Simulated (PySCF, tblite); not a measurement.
# C3H2OSe, a complex of two parts: NMR shifts, interaction energy, infrared bands, spin-spin couplings and core binding energies, part 3 of 3

tblite 0.8.0 and PySCF 2.14.0. Atoms count from 0, parts from 1. Earlier steps stand in the parts before.

### Step 9. Core holes by ΔSCF: SCAN, X2C

The job: settings as JSON, then the geometry in Å.

```
{"job": {"kind": "xps", "holes": 3}, "charge": 0, "multiplicity": 1, "parts": [{"atoms": "0-2", "charge": 0, "multiplicity": 1}, {"atoms": "3-6", "charge": 0, "multiplicity": 1}]}
O      1.339156    -0.656475     0.609095
C      0.347629    -0.278011     0.157128
Se    -1.119964     0.294859    -0.505563
C      0.789435    -3.583842    -0.862818
C     -0.254906    -3.331482    -1.416248
H      1.717929    -3.797347    -0.367442
H     -1.183559    -3.110128    -1.907167
```

Level: delta-SCF UKS SCAN, pcX-2 on the ionised atom, pcseg-1 elsewhere, spin-free X2C.

Standard output:

```text
ground state, core basis on atom 0 (O), 124 functions
  cycle   1  E = -2614.01830259  |g| = 7.24e-01
  cycle   2  E = -2613.46899485  |g| = 1.85e+00
  cycle   3  E = -2614.07350518  |g| = 4.11e-01
  cycle   4  E = -2614.11078176  |g| = 1.96e-01
  cycle   5  E = -2614.12225206  |g| = 4.91e-02
  cycle   6  E = -2614.12292224  |g| = 1.94e-02
  cycle   7  E = -2614.12297852  |g| = 1.29e-02
  cycle   8  E = -2614.12302237  |g| = 2.49e-03
  cycle   9  E = -2614.12302241  |g| = 3.65e-04
  E(ground) = -2614.13680236 Eh
hole in O 1s of atom 0
  cycle   1  E = -2593.43062977  |g| = 2.23e+00
  cycle   2  E = -2591.38483182  |g| = 2.67e+00
  cycle   3  E = -2593.27292548  |g| = 1.14e+00
  cycle   4  E = -2593.69189313  |g| = 9.81e-01
  cycle   5  E = -2594.26350632  |g| = 1.20e-01
  cycle   6  E = -2594.25207588  |g| = 1.85e-01
  cycle   7  E = -2594.26996884  |g| = 4.24e-02
  cycle   8  E = -2594.27089817  |g| = 1.17e-02
  cycle   9  E = -2594.27098807  |g| = 3.34e-03
  cycle  10  E = -2594.27100078  |g| = 1.70e-03
  cycle  11  E = -2594.27100703  |g| = 1.30e-03
  cycle  12  E = -2594.27101281  |g| = 6.28e-04
  cycle  13  E = -2594.27101505  |g| = 2.44e-04
  E(ion) = -2594.28712516 Eh   <S^2> = 0.7762   hole on atom = 1.000   binding energy = 540.137 eV
ground state, core basis on atom 1 (C), 124 functions
  cycle   1  E = -2614.09978440  |g| = 1.10e-01
  cycle   2  E = -2614.08525542  |g| = 2.70e-01
  cycle   3  E = -2614.10099220  |g| = 4.14e-02
  cycle   4  E = -2614.10102664  |g| = 4.15e-02
  cycle   5  E = -2614.10153389  |g| = 3.21e-03
  cycle   6  E = -2614.10153693  |g| = 2.13e-03
  cycle   7  E = -2614.10153823  |g| = 1.61e-04
  E(ground) = -2614.11858293 Eh
hole in C 1s of atom 1
  cycle   1  E = -2602.69661046  |g| = 1.50e+00
  cycle   2  E = -2597.20587826  |g| = 2.69e+00
  cycle   3  E = -2596.29207167  |g| = 2.24e+00
  cycle   4  E = -2603.14665517  |g| = 4.58e-01
  cycle   5  E = -2602.08976377  |g| = 1.34e+00
  cycle   6  E = -2602.95435035  |g| = 6.02e-01
  cycle   7  E = -2603.25493175  |g| = 1.51e-01
  cycle   8  E = -2603.26465650  |g| = 4.16e-02
  cycle   9  E = -2603.12708254  |g| = 3.79e-01
  cycle  10  E = -2603.24467629  |g| = 1.41e-01
  cycle  11  E = -2603.26252220  |g| = 5.84e-02
  cycle  12  E = -2603.26332392  |g| = 5.28e-02
  cycle  13  E = -2603.26527745  |g| = 2.81e-02
  cycle  14  E = -2603.26600060  |g| = 1.38e-02
  cycle  15  E = -2603.26614174  |g| = 4.61e-03
  cycle  16  E = -2603.26601042  |g| = 1.20e-02
  cycle  17  E = -2603.26617326  |g| = 2.60e-03
  cycle  18  E = -2603.26617934  |g| = 1.17e-03
  cycle  19  E = -2603.26618108  |g| = 6.88e-04
  cycle  20  E = -2603.26618129  |g| = 2.95e-04
  E(ion) = -2603.28268259 Eh   <S^2> = 0.9556   hole on atom = 1.000   binding energy = 294.860 eV
ground state, core basis on atom 4 (C), 124 functions
  cycle   1  E = -2614.09643980  |g| = 6.11e-02
  cycle   2  E = -2614.09571040  |g| = 6.20e-02
  cycle   3  E = -2614.09597631  |g| = 5.08e-02
  cycle   4  E = -2614.09658648  |g| = 9.15e-03
  cycle   5  E = -2614.09660563  |g| = 2.00e-03
  cycle   6  E = -2614.09660861  |g| = 5.50e-04
  cycle   7  E = -2614.09660702  |g| = 2.11e-04
  E(ground) = -2614.11370965 Eh
hole in C 1s of atom 4
  cycle   1  E = -2602.84213445  |g| = 1.50e+00
  cycle   2  E = -2597.86147800  |g| = 2.40e+00
  cycle   3  E = -2595.85087434  |g| = 1.95e+00
  cycle   4  E = -2602.89620348  |g| = 9.03e-01
  cycle   5  E = -2603.02318959  |g| = 8.00e-01
  cycle   6  E = -2603.36349950  |g| = 2.73e-01
  cycle   7  E = -2603.38588456  |g| = 1.55e-01
  cycle   8  E = -2603.39734280  |g| = 3.65e-02
  cycle   9  E = -2603.39806527  |g| = 1.92e-02
  cycle  10  E = -2603.39850463  |g| = 9.69e-03
  cycle  11  E = -2603.39881604  |g| = 6.22e-03
  cycle  12  E = -2603.39889224  |g| = 2.24e-03
  cycle  13  E = -2603.39890193  |g| = 8.84e-04
  cycle  14  E = -2603.39890383  |g| = 2.65e-04
  E(ion) = -2603.41488824 Eh   <S^2> = 0.8637   hole on atom = 1.000   binding energy = 291.130 eV

== part 1 alone, relaxed ==
ground state, core basis on atom 0 (O), 86 functions
  cycle   1  E = -2536.75170716  |g| = 6.55e-01
  cycle   2  E = -2536.20271478  |g| = 1.82e+00
  cycle   3  E = -2536.79345259  |g| = 3.29e-01
  cycle   4  E = -2536.82045258  |g| = 1.60e-01
  cycle   5  E = -2536.82838804  |g| = 1.85e-02
  cycle   6  E = -2536.82847206  |g| = 5.10e-03
  cycle   7  E = -2536.82847510  |g| = 1.72e-03
  cycle   8  E = -2536.82847549  |g| = 1.62e-04
  E(ground) = -2536.83784279 Eh
hole in O 1s of atom 0
  cycle   1  E = -2516.13288222  |g| = 2.23e+00
  cycle   2  E = -2514.18639969  |g| = 2.63e+00
  cycle   3  E = -2516.00617880  |g| = 1.11e+00
  cycle   4  E = -2516.41448940  |g| = 9.57e-01
  cycle   5  E = -2516.96716598  |g| = 8.98e-02
  cycle   6  E = -2516.96982471  |g| = 4.04e-02
  cycle   7  E = -2516.97041306  |g| = 1.77e-02
  cycle   8  E = -2516.97058919  |g| = 3.72e-03
  cycle   9  E = -2516.97059943  |g| = 1.63e-03
  cycle  10  E = -2516.97060427  |g| = 7.03e-04
  cycle  11  E = -2516.97060612  |g| = 4.01e-04
  E(ion) = -2516.98229772 Eh   <S^2> = 0.7720   hole on atom = 1.000   binding energy = 540.297 eV
ground state, core basis on atom 1 (C), 86 functions
  cycle   1  E = -2536.80468266  |g| = 1.10e-01
  cycle   2  E = -2536.79012812  |g| = 2.70e-01
  cycle   3  E = -2536.80589029  |g| = 4.08e-02
  cycle   4  E = -2536.80594676  |g| = 3.98e-02
  cycle   5  E = -2536.80642704  |g| = 2.39e-03
  cycle   6  E = -2536.80642979  |g| = 2.04e-04
  E(ground) = -2536.81979163 Eh
hole in C 1s of atom 1
  cycle   1  E = -2525.39873627  |g| = 1.50e+00
  cycle   2  E = -2522.71231767  |g| = 2.43e+00
  cycle   3  E = -2524.52831698  |g| = 1.52e+00
  cycle   4  E = -2525.76781584  |g| = 7.08e-01
  cycle   5  E = -2525.95014478  |g| = 1.75e-01
  cycle   6  E = -2525.95216035  |g| = 1.35e-01
  cycle   7  E = -2525.96354146  |g| = 2.16e-02
  cycle   8  E = -2525.96382221  |g| = 4.08e-03
  cycle   9  E = -2525.96385247  |g| = 5.92e-03
  cycle  10  E = -2525.96388702  |g| = 4.60e-03
  cycle  11  E = -2525.96390220  |g| = 1.62e-03
  cycle  12  E = -2525.96390581  |g| = 2.88e-04
  E(ion) = -2525.97680644 Eh   <S^2> = 0.8346   hole on atom = 1.000   binding energy = 295.053 eV

== part 2 alone, relaxed ==
ground state, core basis on atom 1 (C), 69 functions
  cycle   1  E = -77.28469238  |g| = 3.71e-01
  cycle   2  E = -77.27979539  |g| = 3.87e-01
  cycle   3  E = -77.32046984  |g| = 1.86e-02
  cycle   4  E = -77.32025748  |g| = 3.40e-02
  cycle   5  E = -77.32056846  |g| = 1.37e-03
  cycle   6  E = -77.32056831  |g| = 1.96e-04
  E(ground) = -77.32178277 Eh
hole in C 1s of atom 1
  cycle   1  E = -66.06705517  |g| = 1.50e+00
  cycle   2  E = -65.23391601  |g| = 1.85e+00
  cycle   3  E = -66.22839516  |g| = 9.16e-01
  cycle   4  E = -66.58360198  |g| = 2.43e-01
  cycle   5  E = -66.61579345  |g| = 4.08e-02
  cycle   6  E = -66.61719701  |g| = 1.42e-02
  cycle   7  E = -66.61774283  |g| = 9.76e-03
  cycle   8  E = -66.61811613  |g| = 5.57e-03
  cycle   9  E = -66.61819428  |g| = 1.40e-03
  cycle  10  E = -66.61819681  |g| = 4.71e-04
  E(ion) = -66.61835224 Eh   <S^2> = 0.8691   hole on atom = 1.000   binding energy = 291.255 eV
```

It took 24 s on 1 thread of Arm Neoverse V1, shared host; peak memory 0.47 GiB.

The holes in one table. −ε is the ground-state orbital energy:

```csv
hole,stands for,environment,ΔSCF (eV),−ε (eV),⟨S²⟩
O1s on O0,O0,oxygen bonded to C,540.14,519.0,0.776
C1s on C1,C1,"carbon bonded to O, Se",294.86 (doubtful),278.0,0.956
C1s on C4,C4,"carbon bonded to C, H",291.13 (doubtful),273.9,0.864
```

Doubtful: the ion did not converge, its hole moved, or its ⟨S²⟩ is well above 0.75.

Against the parts alone, each relaxed by itself:

```csv
hole,alone (eV),in the cluster,change (eV)
O1s on O0,540.30,540.14,-0.16
```

### Step 10. Side by side

Energies in kcal/mol, with wall time:

```csv
run,counterpoise,BSSE,electrostatic,Pauli,orbital,dispersion,time
wB97M-D3(BJ)/def2-TZVPD,-1.53,0.08,-1.92,2.04,-0.46,-1.28,57 s
PBE0-D3(BJ)/def2-TZVPD,-1.63,0.07,-1.72,1.82,-0.54,-1.25,31 s
```

### Step 11. What came out

This closing draws on all 3 parts.

```
                                                   quantity                                                                  value
                                  binding energy (GFN2-xTB)                                                         -1.79 kcal/mol
                                                point group                                                                     Cs
                       rotational constants (main isotopes)                                                   4.86, 1.53, 1.16 GHz
                  shieldings of C, H, O, Se (PBE0/pcSseg-2)  C1 4.2, C3 106.0, C4 107.2, H5 29.7, H6 29.8, O0 23.9, Se2 2257.6 ppm
                            largest proton shift on binding                                                          H5, +0.22 ppm
 interaction energy, counterpoise (wB97M-D3(BJ)/def2-TZVPD)                                                         -1.53 kcal/mol
                                        superposition error                                                          0.08 kcal/mol
                          binding energy (with deformation)                                                         -1.52 kcal/mol
     strongest single infrared mode (PBE0-D3(BJ)/def2-SVPD)                                                              2146 cm⁻¹
       largest coupling of the table (B3LYP/pcSseg-1+pcJ-1)                                                ¹J(C,H) C4–H6, 274.6 Hz
                           O1s binding energies, SCAN/pcX-2                                                           O0 540.14 eV
range of the interaction energy over the runs of this table                                                -1.63 to -1.53 kcal/mol
```

At its xTB geometry the search ends with the contact C1···C3 (inside the van der Waals sum, 3.34 Å); 6 starts can't prove it the lowest minimum. A later relaxation moves these distances. The start of the PBE0/def2-SVPD relaxation was shaken at random by about 0.01 Å, so part of the energy gained, and of the first lengths quoted, undoes that. The optimisation took 12 steps and gained 0.177 eV; among the close pairs (by a distance rule), C3–H5 changed most, from 1.022 to 1.074 Å. At PBE0/pcSseg-2: The widest tensor belongs to Se2: span 1118 ppm, with a paramagnetic part of -748 ppm. On binding (GIAO PBE0/pcSseg-2 NMR shielding, non-relativistic, gas phase), H5 moves most among the protons, 0.22 ppm downfield. A part with a negative deformation was relaxed at another level. No mode is imaginary at PBE0-D3(BJ)/def2-SVPD; the softest lies at 32 cm⁻¹. The interaction energy runs from -1.63 (PBE0-D3(BJ)/def2-TZVPD) to -1.53 kcal/mol (wB97M-D3(BJ)/def2-TZVPD). Spin-orbit coupling is left out, which matters for shieldings and couplings at and beside the heavy atoms.
